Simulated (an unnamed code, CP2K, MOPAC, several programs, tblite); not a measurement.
## What each method gives for Al3Bi2As (ordering on zincblende)

An ordered 6-atom cell of Al3Bi2As on the zincblende lattice (I-4m2), relaxed with r2SCAN in the unnamed code, was computed with several methods. Space group I-4m2 (No. 119), tetragonal; a = 4.332 Å, c = 18.422 Å in the conventional setting, 28.81 Å³ an atom. As is surrounded by 4 Al at 2.54 Å; Al is surrounded by 2 As at 2.54 Å and 2 Bi at 2.72 Å; Bi is surrounded by 4 Al at 2.72 Å; Al is surrounded by 4 Bi at 2.72 Å. The structure was generated, not taken from experiment, and needn't be the ground state; spin polarisation is off.

```
As Al Bi
1.0
    -2.16584    2.16584    9.21104
     2.16584   -2.16584    9.21104
     2.16584    2.16584   -9.21104
As Al Bi
1 3 2
Direct
  0.00000 0.00000 0.00000
  0.57214 0.07214 0.50000
  0.25000 0.75000 0.50000
  0.92786 0.42786 0.50000
  0.66105 0.66105 0.00000
  0.33895 0.33895 0.00000
```

Gaps and times are for a single point on this cell; volume and bulk modulus come from each method's own relaxation or energy curve at fixed shape, which is too stiff where a cell has free coordinates or axes. Times are rough, from shared hosts (Arm Neoverse V2), and each method has its own mesh and cell size. A double dagger marks a value from a curve with shape and coordinates held. PM6 (MOPAC) and PM7 (MOPAC): levels, charges or heat of formation failed a check of plausibility, so no values are given. PM6 (MOPAC), PM7 (MOPAC), GFN1-xTB (tblite), GFN2-xTB (tblite) treat a cluster of cells at its zone centre, which samples few k points: where these miss a band edge, the gap comes out too large for that reason alone. Gaps from k meshes are read at a limited set of points (mesh, symmetry points, PBE's band edges), so each method's own least gap may be somewhat smaller. xTB and the PM methods were fitted mostly to molecules, and can miss a solid's gap by electronvolts. Minimal bases can be far off for gaps. d marks a direct gap, i an indirect one (no mark: not told apart), a dash a value that wasn't computed or didn't pass its checks.

| method | kind | gap (eV) | own volume (Å³/atom) | bulk modulus (GPa) | atoms computed | processor time |
| --- | --- | --- | --- | --- | --- | --- |
| GFN1-xTB (tblite) | tight binding | 0 | – | – | 48 | – |
| GFN2-xTB (tblite) | tight binding | 0.69 | 30.17‡ | 47‡ | 48 | – |
| light PBE (260 eV, its own mesh) | light plane-wave | 0 | – | – | 6 | 5.1 s |
| PM6 (MOPAC) | semi-empirical | – | – | – | 48 | – |
| PBE | semilocal | 0.01 | 29.66 | 46‡ | 6 | 36 s |
| PM7 (MOPAC) | semi-empirical | – | – | – | 48 | – |
| PBE/SZV (CP2K) | small basis | 0.30 d | 30.44‡ | 48‡ | 6 | – |
| r2SCAN | semilocal | 0.45 d | 28.81 | 53‡ | 6 | 69 s |
| PBE/DZVP (CP2K) | small basis | 0.11 d | 29.80‡ | 46‡ | 6 | – |


Volumes against r2SCAN's: PBE +3.0 %.

With PBE the bands overlap or touch, or nearly. Semilocal functionals can close a real gap, so this doesn't show a metal; small gaps of other methods may in turn close between the points read or with spin-orbit coupling, and the solid may be a semimetal.

Spin-orbit coupling is left out; in compounds of Pb, Bi, Tl or Hg it can lower a gap by up to about 1 eV, split its edges or invert the bands.
